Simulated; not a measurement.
# LiAu6: a trial structure relaxed, part 3 of 3

Aim: relax a trial structure of LiAu6 and see where it ends.

DFT PBE, scalar-relativistic, plane waves, PAW. Earlier steps stand in the parts before.

## Step 4: Final relaxation

The end of the coarse run is made exact in the group found at a tolerance of 0.06 Å and reduced to its primitive cell.

Input file input.yaml:

```yaml
crystal:
  lattice:
    - [6.5116249307, 0.0, 0.0]
    - [0.0, 6.5116249307, 0.0]
    - [0.0, 0.0, 6.5116249307]
  atoms:
    - { symbol: Li, position: [0.0, 0.0, 0.0] }
    - { symbol: Au, position: [0.1971363555, 0.5, 0.5] }
    - { symbol: Au, position: [0.5, 0.1971363555, 0.5] }
    - { symbol: Au, position: [0.8028636445, 0.5, 0.5] }
    - { symbol: Au, position: [0.5, 0.8028636445, 0.5] }
    - { symbol: Au, position: [0.5, 0.5, 0.1971363555] }
    - { symbol: Au, position: [0.5, 0.5, 0.8028636445] }
basis:
  ecutwfc: 420
kpoints:
  mp_grid: { grid: [6, 6, 6] }
hamiltonian:
  xc: pbe
scf:
  occupations: { method: gaussian, width: 0.1 }
output:
  forces: true
  stress: true
  eigenvalues: true
  write_density: true
  write_potential: true
  elf: true
  volumetric_format: npy
relax:
  adjacent_minimum: "off"
  f_tol: 0.01
  max_steps: 80
  cell: { stress_tol: 0.05 }
```

Run with:

```
dft run input.yaml --threads 1 --pin off --max-ram 2048MiB --backend cpu --events-out ev --progress --plain --runs-dir out
```

The program printed:

```text
Warning: RAYON_NUM_THREADS=1 ignored (pool sized by the plan → 1); use --threads N
Engine: dft, aarch64-unknown-linux-gnu
Pseudopotentials: kind: paw
Pseudopotential: Li, paw, valence charge 3, recommended cutoff 420 eV (normal), Li.paw
Pseudopotential: Au, paw, valence charge 19, recommended cutoff 420 eV (normal), Au.paw
Functional definition: PBE
  parameter kappa = 0.804
  parameter beta = 0.06672455060314922
  exchange = pbe_x(kappa = kappa, mu = beta*pi^2/3)
  correlation = pbe_c(beta = beta)
Crystal: 7 atoms, lattice volume = 276.101 Å³
Basis set: ecut = 420 eV, 5449 PW (Γ), exchange–correlation on 90×90×90 points (8 copies of the dense FFT grid, shifted against one another)
Bands: 71, of which v1, the nominal top of the filled ones, is band 59 counted from 1 (58 counted from 0)
Symmetry: 48 space group operations
Space group: Pm-3m (ITA 221), of the structure as read, at distance tolerance 6.5e-5 Å
k-points: 20 of 216
Non-local potential: Li, projectors of the file, l = 0: 3, l = 1: 2, l = 2: 1
Non-local potential: Au, projectors of the file, l = 0: 3, l = 1: 2, l = 2: 2, l = 3: 1
PAW form: soft (Blöchl's): semilocal exchange-correlation on the pseudo side does not see the compensation charge
PAW one-centre angular grid: Li, 110 points (default); XC on 64 Gauss nodes
PAW one-centre angular grid: Au, 590 points (default); XC on 64 Gauss nodes
Initial density: superposition of atomic densities (neutral atoms: chi_scale 0, normalization atom), corrected by the library's trained network
Initial wavefunctions: pseudopotential atomic-orbital guess
Functional: x = pbe(κ = 0.804, μ = 0.2195149727645171), c = pbe(β = 0.06672455060314922)
SCF iter   1: F=—  HF=-79097.109169 eV  |F-HF|=—  |Δ(HF+E_count)|=         —  Δρ=3.89e-3  dr2=1.71e-1  ethr=1.77e-3  ⟨swp⟩=6.3  Hψ=5533  notcnv=0  defer=9
preconditioner: auto → LDOS  [metal: Δε(μ)=0.059 eV  Ē_g=6.970 eV  σ=0.100 eV  W_gap=0.32  n_scr=80 (ndim 8)  ℏωp=18.3 eV  f_vac=0.425  D(μ)=1.82/eV (n_scr^D=6)  β→1.0]
SCF iter   2: F=—  HF=-79097.115123 eV  |F-HF|=—  |Δ(HF+E_count)|=   5.95e-3  Δρ=5.91e-3  dr2=1.74e-1  ethr=1.46e-4  ⟨swp⟩=2.0  Hψ=2426  notcnv=0  defer=136
SCF iter   3: F=—  HF=-79097.079735 eV  |F-HF|=—  |Δ(HF+E_count)|=   3.54e-2  Δρ=2.54e-3  dr2=3.18e-2  ethr=1.46e-4  ⟨swp⟩=2.0  Hψ=2068  notcnv=0  defer=136
SCF iter   4: F=—  HF=-79097.072210 eV  |F-HF|=—  |Δ(HF+E_count)|=   7.52e-3  Δρ=6.66e-4  dr2=1.23e-3  ethr=2.71e-5  ⟨swp⟩=2.0  Hψ=1997  notcnv=0  defer=136
SCF iter   5: F=—  HF=-79097.071839 eV  |F-HF|=—  |Δ(HF+E_count)|=   3.71e-4  Δρ=7.50e-5  dr2=1.49e-5  ethr=1.05e-6  ⟨swp⟩=2.0  Hψ=1973  notcnv=0  defer=134
SCF iter   6: F=—  HF=-79097.071710 eV  |F-HF|=—  |Δ(HF+E_count)|=   1.29e-4  Δρ=2.30e-5  dr2=7.07e-7  ethr=1.27e-8  ⟨swp⟩=2.0  Hψ=2438  notcnv=0  defer=133
SCF iter   7: F=-79097.071712 eV  HF=-79097.071712 eV  |F-HF|=6.29e-8  |Δ(HF+E_count)|=   2.13e-6  Δρ=4.10e-6  dr2=2.89e-8  ethr=8.55e-11  ⟨swp⟩=15.6  Hψ=10587  notcnv=0
SCF 1 converged in 7 iterations: F = -79097.071712 eV  dr2 = 2.89e-8
relax step   1: F+E_penalty+E_count = -79097.07171195 eV  Δ(F+E_penalty+E_count) = +0.000e0 eV  max|allowed force component| = 7.048e-2 eV/Å  Δτ_max = 0.0000 Å  P = +0.018 GPa  Ω = 276.101 Å³  (7 SCF iters, dr2 threshold 1.00e-7 eV, accepted)
Crystal: 7 atoms, lattice volume = 276.243 Å³
Initial density: handed on by an earlier stage of this run
Initial wavefunctions: those handed on with the density
iter 1 solved again at ethr=1.19e-7 eV; its pass at ethr=3.10e-3 eV (dr2=1.39e-4 eV) is discarded
SCF iter   1: F=—  HF=-79097.071574 eV  |F-HF|=—  |Δ(HF+E_count)|=         —  Δρ=4.04e-4  dr2=1.46e-4  ethr=1.19e-7  ⟨swp⟩=2.9  Hψ=5547  notcnv=0
preconditioner: auto → LDOS  [metal: Δε(μ)=0.049 eV  Ē_g=6.801 eV  σ=0.100 eV  W_gap=0.27  n_scr=80 (ndim 8)  ℏωp=18.3 eV  f_vac=0.430  D(μ)=1.89/eV (n_scr^D=6)  β→1.0]
SCF iter   2: F=—  HF=-79097.071550 eV  |F-HF|=—  |Δ(HF+E_count)|=   2.41e-5  Δρ=1.60e-4  dr2=9.68e-5  ethr=1.19e-7  ⟨swp⟩=2.0  Hψ=2590  notcnv=0
SCF iter   3: F=—  HF=-79097.071529 eV  |F-HF|=—  |Δ(HF+E_count)|=   2.09e-5  Δρ=5.83e-5  dr2=3.23e-5  ethr=8.27e-8  ⟨swp⟩=2.0  Hψ=2466  notcnv=0
SCF iter   4: F=—  HF=-79097.071522 eV  |F-HF|=—  |Δ(HF+E_count)|=   7.64e-6  Δρ=1.34e-5  dr2=1.39e-6  ethr=2.76e-8  ⟨swp⟩=2.2  Hψ=2081  notcnv=0
SCF iter   5: F=-79097.071521 eV  HF=-79097.071521 eV  |F-HF|=3.57e-8  |Δ(HF+E_count)|=   2.98e-7  Δρ=2.99e-6  dr2=4.42e-8  ethr=2.65e-10  ⟨swp⟩=10.3  Hψ=9916  notcnv=0
SCF 2 converged in 5 iterations: F = -79097.071521 eV  dr2 = 4.42e-8
relax step   2: F+E_penalty+E_count = -79097.07152121 eV  Δ(F+E_penalty+E_count) = +1.907e-4 eV  max|allowed force component| = 8.344e-2 eV/Å  Δτ_max = 0.0050 Å  P = +0.043 GPa  Ω = 276.243 Å³  energy of the carried Pulay correction = -2.032e-5 eV  (5 SCF iters, dr2 threshold 3.10e-7 eV, rejected (line search))
Crystal: 7 atoms, lattice volume = 276.365 Å³
iter 1 solved again at ethr=3.41e-8 eV; its pass at ethr=3.10e-3 eV (dr2=3.99e-5 eV) is discarded
SCF iter   1: F=—  HF=-79097.072330 eV  |F-HF|=—  |Δ(HF+E_count)|=         —  Δρ=2.15e-4  dr2=4.20e-5  ethr=3.41e-8  ⟨swp⟩=3.0  Hψ=6232  notcnv=0
preconditioner: auto → LDOS  [metal: Δε(μ)=0.041 eV  Ē_g=6.796 eV  σ=0.100 eV  W_gap=0.23  n_scr=80 (ndim 8)  ℏωp=18.3 eV  f_vac=0.429  D(μ)=1.99/eV (n_scr^D=6)  β→1.0]
SCF iter   2: F=—  HF=-79097.072336 eV  |F-HF|=—  |Δ(HF+E_count)|=   6.55e-6  Δρ=8.18e-5  dr2=1.89e-5  ethr=3.41e-8  ⟨swp⟩=2.0  Hψ=2590  notcnv=0
SCF iter   3: F=—  HF=-79097.072319 eV  |F-HF|=—  |Δ(HF+E_count)|=   1.70e-5  Δρ=2.93e-5  dr2=7.60e-6  ethr=1.61e-8  ⟨swp⟩=2.0  Hψ=2470  notcnv=0
SCF iter   4: F=—  HF=-79097.072181 eV  |F-HF|=—  |Δ(HF+E_count)|=   1.38e-4  Δρ=6.54e-6  dr2=2.49e-7  ethr=6.49e-9  ⟨swp⟩=2.1  Hψ=2085  notcnv=0
SCF iter   5: F=—  HF=-79097.072181 eV  |F-HF|=—  |Δ(HF+E_count)|=   5.34e-8  Δρ=2.80e-6  dr2=2.80e-8  ethr=2.13e-10  ⟨swp⟩=2.0  Hψ=2088  notcnv=0
SCF iter   6: F=—  HF=-79097.072181 eV  |F-HF|=—  |Δ(HF+E_count)|=   6.32e-9  Δρ=2.97e-7  dr2=1.61e-10  ethr=2.40e-11  ⟨swp⟩=2.0  Hψ=2082  notcnv=0
SCF iter   7: F=-79097.072181 eV  HF=-79097.072181 eV  |F-HF|=1.46e-11  |Δ(HF+E_count)|=  1.02e-10  Δρ=1.09e-7  dr2=2.57e-11  ethr=1.00e-12  ⟨swp⟩=6.7  Hψ=6825  notcnv=0
SCF 3 converged in 7 iterations: F = -79097.072181 eV  dr2 = 2.57e-11
relax step   3: F+E_penalty+E_count = -79097.07218142 eV  Δ(F+E_penalty+E_count) = -4.695e-4 eV  max|allowed force component| = 2.986e-4 eV/Å  Δτ_max = 0.0023 Å  P = +0.002 GPa  Ω = 276.365 Å³  energy of the carried Pulay correction = -3.793e-5 eV  (7 SCF iters, accepted)
Initial wavefunctions: pseudopotential atomic-orbital guess (no wavefunctions were taken with the density)
iter 1 solved again at ethr=3.37e-7 eV; its pass at ethr=3.10e-3 eV (dr2=3.95e-4 eV) is discarded
SCF iter   1: F=—  HF=-79097.072354 eV  |F-HF|=—  |Δ(HF+E_count)|=         —  Δρ=1.50e-6  dr2=1.18e-9  ethr=3.37e-7  ⟨swp⟩=3.0  Hψ=8805  notcnv=0
eigensolver tolerance schedule: the retry pair's looser diagonalisation over-reported the residual by 333536.74 of it (diagonalisation noise at an unbounded share of the residual, at the tolerance the schedule requests for it); recorded, not acted on — ethr = c·dr2/N_el stays at c = 1.0e-1
preconditioner: auto → LDOS  [metal: Δε(μ)=0.042 eV  Ē_g=6.796 eV  σ=0.100 eV  W_gap=0.23  n_scr=80 (ndim 8)  ℏωp=18.3 eV  f_vac=0.430  D(μ)=1.99/eV (n_scr^D=6)  β→1.0]
SCF iter   2: F=—  HF=-79097.072219 eV  |F-HF|=—  |Δ(HF+E_count)|=   1.35e-4  Δρ=6.50e-7  dr2=5.19e-10  ethr=1.01e-12  ⟨swp⟩=4.3  Hψ=4263  notcnv=0
SCF iter   3: F=—  HF=-79097.072219 eV  |F-HF|=—  |Δ(HF+E_count)|=  5.82e-11  Δρ=2.86e-7  dr2=2.61e-10  ethr=1.00e-12  ⟨swp⟩=2.1  Hψ=2111  notcnv=0
SCF iter   4: F=-79097.072219 eV  HF=-79097.072219 eV  |F-HF|=4.37e-11  |Δ(HF+E_count)|=  4.37e-11  Δρ=1.02e-7  dr2=1.43e-11  ethr=1.00e-12  ⟨swp⟩=6.5  Hψ=7699  notcnv=0
SCF 4 converged in 4 iterations: F = -79097.072219 eV  dr2 = 1.43e-11
relax step   4: F+E_penalty+E_count = -79097.07221927 eV  Δ(F+E_penalty+E_count) = -3.785e-5 eV  max|allowed force component| = 2.961e-4 eV/Å  Δτ_max = 0.0000 Å  P = +0.002 GPa  Ω = 276.365 Å³  stress off target by 1.82e-3 GPa  SCF on the basis re-selected at this cell (its energy is not comparable with the rows above)  (4 SCF iters)
basis re-selected at this cell: Δ(F+E_penalty+E_count) = -3.785e-5 eV, ΔP = -0.000 GPa vs the last step (what re-selecting the basis moved, of the pressure what is left beyond the Pulay correction that the steps carried, after the strain that the cell walked since its last selection, with what the two solves' SCF thresholds leave and, on support functions, any second-order correction that the steps lacked; it is no measure of the basis error at this ecutwfc). This SCF's stress stands 1.82e-3 GPa from its target on what of the cell is left free (relax.cell.stress_tol is 5.00e-2 GPa) and its largest allowed force component is 2.96e-4 eV/Å (relax.f_tol is 1.00e-2 eV/Å): within both
SCF converged after 4 iterations
Free energy (F): -79097.072219 eV
Harris-Foulkes:  -79097.072219 eV  (|F-HF|=4.37e-11)
Internal energy: -79097.062281 eV  (E = F + TS)
E sigma→0 (E₀):  -79097.067250 eV
Entropy (-TS):   -0.009938 eV (-1.420 meV/atom)
Fermi energy:    5.036272 eV
--- Per-component energies (eV) ---
  E_band       = -2953.396087
  E_kinetic    = 3649.982364
  E_local      = -26918.913589  (includes V_loc(G=0)·N_el)
  E_nonlocal   = 410.447687
  E_hartree    = 11874.632778
  E_xc         = -1373.106129
  E_vxc        = -1656.559935  (∫ρ·V_xc dr)
  E_paw        = -58263.207501  (= ΣΔE_a)
  E_vpaw       = -2187.626816  (= ΣTr[D̂ρ^β])
  E_aug_tail   = 0.008712  (compensation charges beyond the density's cutoff)
  E_ewald      = -8476.906603
  E_smearing   = -0.009938  (= −TS)
  E_closure    = 0.000000  (closes the sum)
  Σ components = -79097.072219   (vs F -79097.072219, Δ=0.00e0)
--- Forces (eV/Å), atoms counted from 1 ---
  atom   1  Li    -0.00000000    -0.00000000     0.00000000
  atom   2  Au    -0.00029610     0.00000000     0.00000000
  atom   3  Au    -0.00000000    -0.00029610    -0.00000000
  atom   4  Au     0.00029610    -0.00000000     0.00000000
  atom   5  Au     0.00000000     0.00029610    -0.00000000
  atom   6  Au     0.00000000    -0.00000000    -0.00029610
  atom   7  Au     0.00000000    -0.00000000     0.00029610
  max |Σ_I F_I| component: 1.96e-17 eV/Å
--- Stress (GPa, compression-positive) ---
        0.001821      -0.000000      -0.000000
       -0.000000       0.001821       0.000000
       -0.000000       0.000000       0.001821
  P = ⅓ Tr σ = 0.0018 GPa (0.018 kbar)
--- Band table (eV; the first three rows and the last of 20) ---
  k-point 0: bands = ["-99.1575", "-99.1470", "-99.1470", "-99.1392", "-99.1392", "-99.1392", "-50.9388", "-50.7963", "-50.7963", "-50.6638", "-50.6638", "-50.6638", "-50.5709", "-50.5709", "-50.5709", "-50.5355", "-50.5355", "-50.5355", "-50.5225", "-50.5225", "-50.5225", "-50.4764", "-50.4764", "-50.4764", "-44.9760", "-2.0441", "0.3949", "0.3949", "0.3949", "0.8321", "1.2161", "1.2161", "1.2161", "1.2544", "1.2544", "1.4395", "1.4395", "1.5721", "1.5825", "1.5825", "1.5825", "2.6900", "2.6900", "2.6900", "2.8913", "2.8913", "2.8913", "2.9296", "2.9296", "2.9296", "3.2566", "3.2566", "3.6301", "4.4128", "4.4128", "4.4128", "5.0416", "5.0416", "5.4764", "5.4764", "5.4764", "6.1106", "8.1602", "9.4787", "9.4787", "9.4787", "10.3228", "10.3228", "10.3228", "11.3260", "11.3260"]
  k-point 1: bands = ["-99.1571", "-99.1478", "-99.1470", "-99.1392", "-99.1392", "-99.1388", "-50.9334", "-50.8098", "-50.7963", "-50.6634", "-50.6634", "-50.6520", "-50.5741", "-50.5741", "-50.5709", "-50.5355", "-50.5333", "-50.5333", "-50.5262", "-50.5203", "-50.5203", "-50.4781", "-50.4781", "-50.4764", "-44.9760", "-1.9665", "0.2348", "0.4284", "0.4284", "0.8746", "1.0891", "1.0891", "1.2256", "1.2599", "1.3191", "1.4422", "1.4571", "1.5481", "1.5824", "1.7069", "1.7069", "2.6119", "2.6119", "2.7341", "2.8322", "2.9095", "2.9265", "2.9265", "2.9988", "2.9988", "3.2268", "3.2566", "3.6594", "4.2146", "4.2146", "4.3390", "4.4128", "5.0539", "5.6245", "5.7122", "5.7122", "6.9545", "7.8823", "9.1318", "9.1318", "9.6699", "10.1446", "10.1446", "10.3502", "10.7110", "11.9079"]
  k-point 2: bands = ["-99.1561", "-99.1495", "-99.1470", "-99.1392", "-99.1392", "-99.1380", "-50.9192", "-50.8370", "-50.7963", "-50.6625", "-50.6625", "-50.6303", "-50.5794", "-50.5794", "-50.5709", "-50.5355", "-50.5350", "-50.5311", "-50.5311", "-50.5139", "-50.5139", "-50.4823", "-50.4823", "-50.4764", "-44.9760", "-1.7802", "-0.0814", "0.5242", "0.5242", "0.8835", "0.8835", "0.9695", "1.2487", "1.2686", "1.3907", "1.4688", "1.4943", "1.4980", "1.5873", "1.8926", "1.8926", "2.4953", "2.4953", "2.7181", "2.8416", "2.8706", "2.9347", "2.9347", "3.1460", "3.1917", "3.1917", "3.2564", "3.6533", "3.7091", "3.8648", "3.8648", "4.4128", "5.0791", "5.7827", "6.1488", "6.1488", "7.4256", "8.2877", "8.4440", "8.4440", "9.7961", "10.2109", "10.2142", "10.2142", "10.4083", "11.9800"]
  k-point 19: bands = ["-99.1505", "-99.1505", "-99.1505", "-99.1462", "-99.1357", "-99.1357", "-50.8528", "-50.8528", "-50.8528", "-50.7332", "-50.5904", "-50.5904", "-50.5904", "-50.5876", "-50.5876", "-50.5217", "-50.5217", "-50.5217", "-50.5159", "-50.5159", "-50.5159", "-50.4960", "-50.4960", "-50.4960", "-44.9760", "-0.2628", "0.0179", "0.0179", "0.0179", "0.4201", "0.4201", "0.4201", "1.2833", "1.5484", "1.6554", "1.6554", "1.6554", "1.7592", "1.7592", "1.9249", "1.9249", "1.9249", "2.5764", "2.5764", "2.5764", "2.6842", "2.6842", "2.6842", "2.9633", "2.9633", "3.9174", "3.9330", "3.9330", "3.9330", "3.9451", "3.9451", "3.9451", "4.0572", "4.0572", "6.5757", "6.5757", "6.5757", "7.2081", "10.7122", "10.7122", "10.7122", "11.0054", "11.0054", "11.0054", "11.5999", "11.5999"]
--- Relaxed structure (3 steps of the walk, 2 accepted, 1 SCFs on fresh bases) ---
  F+E_penalty+E_count = -79097.07221927 eV   max|allowed force component| = 2.961e-4 eV/Å   (the final SCF, on the basis selected at the relaxed cell)
  cell:  # Å, volume = 276.3652 Å³
    - [6.513700456739931, 1.2839532962581572e-34, 0.0]
    - [1.2839532962581572e-34, 6.513700456739931, 0.0]
    - [0.0, 0.0, 6.513700456739931]
  atoms:
    - { symbol: Li, position: [-2.854329473011637e-20, -2.854329473011634e-20, -9.514431576705438e-21] }
    - { symbol: Au, position: [0.19749532637588718, 0.49999999999999994, 0.49999999999999994] }
    - { symbol: Au, position: [0.49999999999999994, 0.19749532637588718, 0.49999999999999994] }
    - { symbol: Au, position: [0.8025046736241128, 0.49999999999999994, 0.49999999999999994] }
    - { symbol: Au, position: [0.49999999999999994, 0.8025046736241128, 0.49999999999999994] }
    - { symbol: Au, position: [0.49999999999999994, 0.49999999999999994, 0.19749532637588718] }
    - { symbol: Au, position: [0.49999999999999994, 0.49999999999999994, 0.8025046736241128] }
```

Wall time 1.8 min (1 thread of Arm Neoverse V1, shared host); peak memory 0.62 GiB.

Relaxation path:

```csv
step,E - E(step 1) (eV/cell),largest force component (eV/Å),pressure (GPa),volume (Å³)
1,0.0000,0.0705,0.02,276.10
2,0.0002,0.0834,0.04,276.24
3,-0.0005,0.0003,0.00,276.37
4,-0.0005,0.0003,0.00,276.37
```

Step 1 is the start. Step 4 repeats the geometry before it on a plane-wave basis chosen anew for that cell, so its energy need not be comparable with the rows above. Step 2 was tried and not accepted.

|  | before | after | change |
| --- | --- | --- | --- |
| a (Å) | 6.512 | 6.514 | 0.0 % |
| b (Å) | 6.512 | 6.514 | 0.0 % |
| c (Å) | 6.512 | 6.514 | 0.0 % |
| volume (Å³/atom) | 39.44 | 39.48 | +0.1 % |
| shortest distance (Å) | 2.567 | 2.573 | +0.2 % |
| space group (0.01 Å) | Pm-3m | Pm-3m | same |

Forces and stress were held to the start's 48 operations: a distortion of lower symmetry was not tested.

Density in a lattice plane of the grid's cell (edges 6.51 and 6.51 Å, at 0.500 of the third edge), which holds Au.

Values in e/Å³, 12 rows by 12 columns:
```
 0.00  0.00  0.01  0.05  0.22  1.28  3.08  1.28  0.22  0.05  0.01  0.00
 0.01  0.01  0.02  0.08  0.48  5.71 12.28  5.71  0.48  0.08  0.02  0.01
 0.03  0.05  0.08  0.12  0.46  4.69 10.07  4.69  0.46  0.12  0.08  0.05
 0.12  0.22  0.48  0.46  0.32  0.67  1.33  0.67  0.32  0.46  0.48  0.22
 0.33  1.28  5.71  4.69  0.67  0.23  0.20  0.23  0.67  4.69  5.71  1.28
 0.52  3.08 12.28 10.07  1.33  0.20  0.13  0.20  1.33 10.07 12.28  3.08
 0.33  1.28  5.71  4.69  0.67  0.23  0.20  0.23  0.67  4.69  5.71  1.28
 0.12  0.22  0.48  0.46  0.32  0.67  1.33  0.67  0.32  0.46  0.48  0.22
 0.03  0.05  0.08  0.12  0.46  4.69 10.07  4.69  0.46  0.12  0.08  0.05
 0.01  0.01  0.02  0.08  0.48  5.71 12.28  5.71  0.48  0.08  0.02  0.01
 0.00  0.00  0.01  0.05  0.22  1.28  3.08  1.28  0.22  0.05  0.01  0.00
 0.00  0.00  0.01  0.03  0.12  0.33  0.52  0.33  0.12  0.03  0.01  0.00
```
Columns run along the first of these edges and rows up along the second, over one cell in 12 and 12 even steps from the bottom left corner. Atoms in the plane (fractional): Au at (0.20, 0.50), Au at (0.80, 0.50), Au at (0.50, 0.20), Au at (0.50, 0.80).

ELF in the same plane.

Values, 12 rows by 12 columns:
```
0.01 0.01 0.06 0.18 0.27 0.38 0.46 0.38 0.27 0.18 0.06 0.01
0.05 0.06 0.08 0.19 0.34 0.56 0.71 0.56 0.34 0.19 0.08 0.06
0.14 0.18 0.19 0.17 0.30 0.53 0.65 0.53 0.30 0.17 0.19 0.18
0.23 0.27 0.34 0.30 0.21 0.29 0.37 0.29 0.21 0.30 0.34 0.27
0.28 0.38 0.56 0.53 0.29 0.19 0.18 0.19 0.29 0.53 0.56 0.38
0.28 0.46 0.71 0.65 0.37 0.18 0.15 0.18 0.37 0.65 0.71 0.46
0.28 0.38 0.56 0.53 0.29 0.19 0.18 0.19 0.29 0.53 0.56 0.38
0.23 0.27 0.34 0.30 0.21 0.29 0.37 0.29 0.21 0.30 0.34 0.27
0.14 0.18 0.19 0.17 0.30 0.53 0.65 0.53 0.30 0.17 0.19 0.18
0.05 0.06 0.08 0.19 0.34 0.56 0.71 0.56 0.34 0.19 0.08 0.06
0.01 0.01 0.06 0.18 0.27 0.38 0.46 0.38 0.27 0.18 0.06 0.01
0.00 0.01 0.05 0.14 0.23 0.28 0.28 0.28 0.23 0.14 0.05 0.01
```
Columns run along the first of these edges and rows up along the second, over one cell in 12 and 12 even steps from the bottom left corner. Atoms in the plane (fractional): Au at (0.20, 0.50), Au at (0.80, 0.50), Au at (0.50, 0.20), Au at (0.50, 0.80).

Both are smooth fields of the valence electrons: close to the nuclei they are not physical.

## Step 5: Results

The summary covers parts 1 to 3. Changes of volume or cell count from the first structure of part 1.

| quantity | value |
| --- | --- |
| symmetry at the end (tolerance 0.05 Å) | space group Pm-3m (No. 221) |
| conventional cell | a = 6.514 Å, b = 6.514 Å, c = 6.514 Å, α = 90.00°, β = 90.00°, γ = 90.00° |
| volume | 39.48 Å³/atom |
| energy over the elements | +0.51 eV/atom |
| gap on the mesh | none (metal) |

The space group Pm-3m (No. 221) is kept, and the volume per atom grows by 118.6 % from the first guess. The formation energy is positive, so the separate elements lie lower. No finished test with a distortion of lower symmetry is shown, so the end may be a saddle point. The runs treat Au without spin-orbit coupling. Where forces pass 15 eV/Å atoms stand far too close, the PAW spheres overlap strongly and those numbers are rough.
